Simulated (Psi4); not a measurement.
# HF/3-21G run of CH2BrF (bromofluoromethane)

What is the energy change on altering one bond length of CH2BrF (bromofluoromethane) at HF/3-21G? 

The results are computed with Psi4 1.11.

1 further run of the same task is left out (set aside as unsound or not needed).

## (1) The molecule

CH2BrF: 5 atoms, total charge 0, spin state singlet. SMILES: `FCBr`. The coordinates come from a PBE0-D4/def2-TZVP relaxation.

Bond lengths: F1–C2 1.352 Å, C2–Br3 1.935 Å, C2–H4 1.088 Å, C2–H5 1.088 Å. Angles: F1–C2–Br3 110.7°, F1–C2–H4 109.8°, F1–C2–H5 109.8°, Br3–C2–H4 106.9°, Br3–C2–H5 106.9°, H4–C2–H5 112.8°.

## (2) Energy and gradient at HF/3-21G

The input, calc.inp:

```
memory 1600 mb

molecule {
  0 1
  F
  C 1 r2
  Br 2 r3 1 a3
  H 2 r4 1 a4 3 d4
  H 2 r5 4 a5 1 d5

  r2 = 1.351623
  r3 = 1.93491
  a3 = 110.6766
  r4 = 1.088107
  a4 = 109.75951
  d4 = 117.76107
  r5 = 1.088097
  a5 = 112.77145
  d5 = -122.70657
  symmetry c1
  no_reorient
  no_com
}

set basis 3-21G
set reference rhf
set puream true
set e_convergence 1e-09
set d_convergence 1e-08
set scf_type pk

result, w = gradient('hf', return_wfn=True)
oeprop(w, 'WIBERG_LOWDIN_INDICES', 'LOWDIN_CHARGES', 'DIPOLE')
```

Launch:

```sh
$ psi4 -i calc.inp -o calc.out -n 1
```

calc.out:

```text
[...]
  Running in c1 symmetry.
[...]
  Nuclear repulsion =  165.599933185765821
[...]
  Multiplicity = 1
[...]
  Nalpha       = 26
  Nbeta        = 26
[...]
    Number of basis functions: 44
[...]
   @RHF iter   1: -2697.64163031967564   -1.88965e+00   1.02327e-02 ADIIS/DIIS
[...]
   @RHF iter  11: -2697.74437661812499   -9.09495e-13   2.73609e-09 DIIS
[...]
    Orbital Energies [Eh]
    ---------------------
    Doubly Occupied:
       1A   -486.778580     2A    -64.787625     3A    -57.975928
       4A    -57.974016     5A    -57.973974     6A    -26.171014
       7A    -11.327197     8A     -9.781384     9A     -7.363403
      10A     -7.352614    11A     -7.352330    12A     -3.092885
      13A     -3.088257    14A     -3.087975    15A     -3.076057
      16A     -3.076052    17A     -1.616738    18A     -1.071312
      19A     -0.905901    20A     -0.740049    21A     -0.708366
      22A     -0.671512    23A     -0.564918    24A     -0.485630
      25A     -0.417349    26A     -0.408128
[...]
  @RHF Final Energy: -2697.74437661812499
   => Energetics <=
    Nuclear Repulsion Energy =            165.5999331857658206
    One-Electron Energy =               -4090.9902328616735758
    Two-Electron Energy =                1227.6459230577827384
    Total Energy =                      -2697.7443766181249885
[...]
  -Total Gradient:
     Atom            X                  Y                   Z
    ------   -----------------  -----------------  -----------------
       1       -0.000002753353     0.001221908692     0.027546632539
       2       -0.000007727977    -0.030615899682    -0.022756605750
       3        0.000003724560     0.022889435113    -0.008159886209
       4        0.011272147885     0.003249797064     0.001690023199
       5       -0.011265391115     0.003254758929     0.001679836299
[...]
 Multipole Moments:
 ------------------------------------------------------------------------------------
     Multipole            Electronic (a.u.)      Nuclear  (a.u.)        Total (a.u.)
 ------------------------------------------------------------------------------------
 L = 1.  Multiply by 2.5417464519 to convert [e a0] to [Debye]
 Dipole X            :         -0.0000285            0.0000335            0.0000050
 Dipole Y            :         -5.9839826            6.6470540            0.6630714
 Dipole Z            :          2.4352653           -1.8518457            0.5834196
 Magnitude           :                                                    0.8832000
[...]
```

Run time: 1.5 s. Hardware: 1 thread of Intel Xeon 6975P-C (Granite Rapids), shared host; peak memory 0.2 GiB.

## (3) The distorted shape, same level

The input, ch2brf.dat:

```
memory 1.6 GB

molecule {
  0 1
  F      0.67657298     2.82357775     0.85325103
  C     -0.33802098     0.48523065     0.68997869
  Br    -3.54091779     0.58765380    -1.07086811
  H      1.52633179    -1.34850856    -0.94561895
  H     -0.71539929    -0.24193597     2.57592536
  units bohr
  symmetry c1
  no_reorient
  no_com
}

set basis 3-21G
set reference rhf
set puream true
set e_convergence 1e-09
set d_convergence 1e-08
set scf_type pk

E = gradient('scf')
```

Launch:

```sh
$ psi4 ch2brf.dat ch2brf.out -n 1
```

ch2brf.out:

```text
[...]
  Running in c1 symmetry.
[...]
  Nuclear repulsion =  163.117488813358705
[...]
  Multiplicity = 1
[...]
  Nalpha       = 26
  Nbeta        = 26
[...]
    Number of basis functions: 44
[...]
   @RHF iter   1: -2697.54218238967042   -2.05338e+00   1.05867e-02 ADIIS/DIIS
[...]
   @RHF iter  11: -2697.65733397405393   -1.81899e-12   3.57243e-09 DIIS
[...]
    Orbital Energies [Eh]
    ---------------------
    Doubly Occupied:
       1A   -486.786203     2A    -64.795138     3A    -57.983461
       4A    -57.981498     5A    -57.981463     6A    -26.186528
       7A    -11.371206     8A     -9.788844     9A     -7.371022
      10A     -7.359857    11A     -7.359647    12A     -3.100550
      13A     -3.095756    14A     -3.095557    15A     -3.083204
      16A     -3.083201    17A     -1.627678    18A     -1.066120
      19A     -0.887198    20A     -0.729282    21A     -0.694069
      22A     -0.671391    23A     -0.525432    24A     -0.470217
      25A     -0.421929    26A     -0.396309
[...]
  @RHF Final Energy: -2697.65733397405393
   => Energetics <=
    Nuclear Repulsion Energy =            163.1174888133587046
    One-Electron Energy =               -4085.7241298486023879
    Two-Electron Energy =                1224.9493070611897565
    Total Energy =                      -2697.6573339740539268
[...]
 Multipole Moments:
 ------------------------------------------------------------------------------------
     Multipole            Electronic (a.u.)      Nuclear  (a.u.)        Total (a.u.)
 ------------------------------------------------------------------------------------
 L = 1.  Multiply by 2.5417464519 to convert [e a0] to [Debye]
 Dipole X            :        119.1677492         -119.0601592            0.1075900
 Dipole Y            :        -47.9585095           47.3010221           -0.6574874
 Dipole Z            :         24.3676721          -24.0309460            0.3367260
 Magnitude           :                                                    0.7464916
[...]
  -Total Gradient:
     Atom            X                  Y                   Z
    ------   -----------------  -----------------  -----------------
       1       -0.008796655677    -0.010201633950     0.002491101913
       2       -0.057919557887     0.066549152074     0.031833300124
       3        0.016232653329    -0.000414974661     0.011169236429
       4        0.060769570118    -0.060198678281    -0.059210824650
       5       -0.010286010451     0.004266134763     0.013717185976
[...]
```

Run time: 1.6 s. Hardware: 1 thread of Intel Xeon 6975P-C (Granite Rapids), shared host; peak memory 0.2 GiB.

## (4) What came out

At HF/3-21G:

```
                                                         quantity           value
                                        first shape: total energy  -2697.74438 Eh
                                       first shape: dipole moment          2.24 D
                                         first shape: HOMO energy       -11.11 eV
                                         first shape: LUMO energy         4.35 eV
                                       first shape: HOMO–LUMO gap        15.46 eV
                            first shape: largest force on an atom      1.962 eV/Å
                                    distorted shape: total energy  -2697.65733 Eh
                                   distorted shape: dipole moment          1.90 D
                                     distorted shape: HOMO energy       -10.78 eV
                                     distorted shape: LUMO energy         3.02 eV
                                   distorted shape: HOMO–LUMO gap        13.81 eV
                        distorted shape: largest force on an atom      5.350 eV/Å
energy change with the C2–H4 bond stretched from 1.088 to 1.632 Å        2.369 eV
```

**Reading.** With the C2–H4 bond stretched from 1.088 to 1.632 Å the energy rises by 2.37 eV (229 kJ/mol). The first shape isn't relaxed at this level, so the change isn't measured from a minimum. The largest force (first shape) is 1.96 eV/Å: the shape isn't a stationary point for this species at this level.
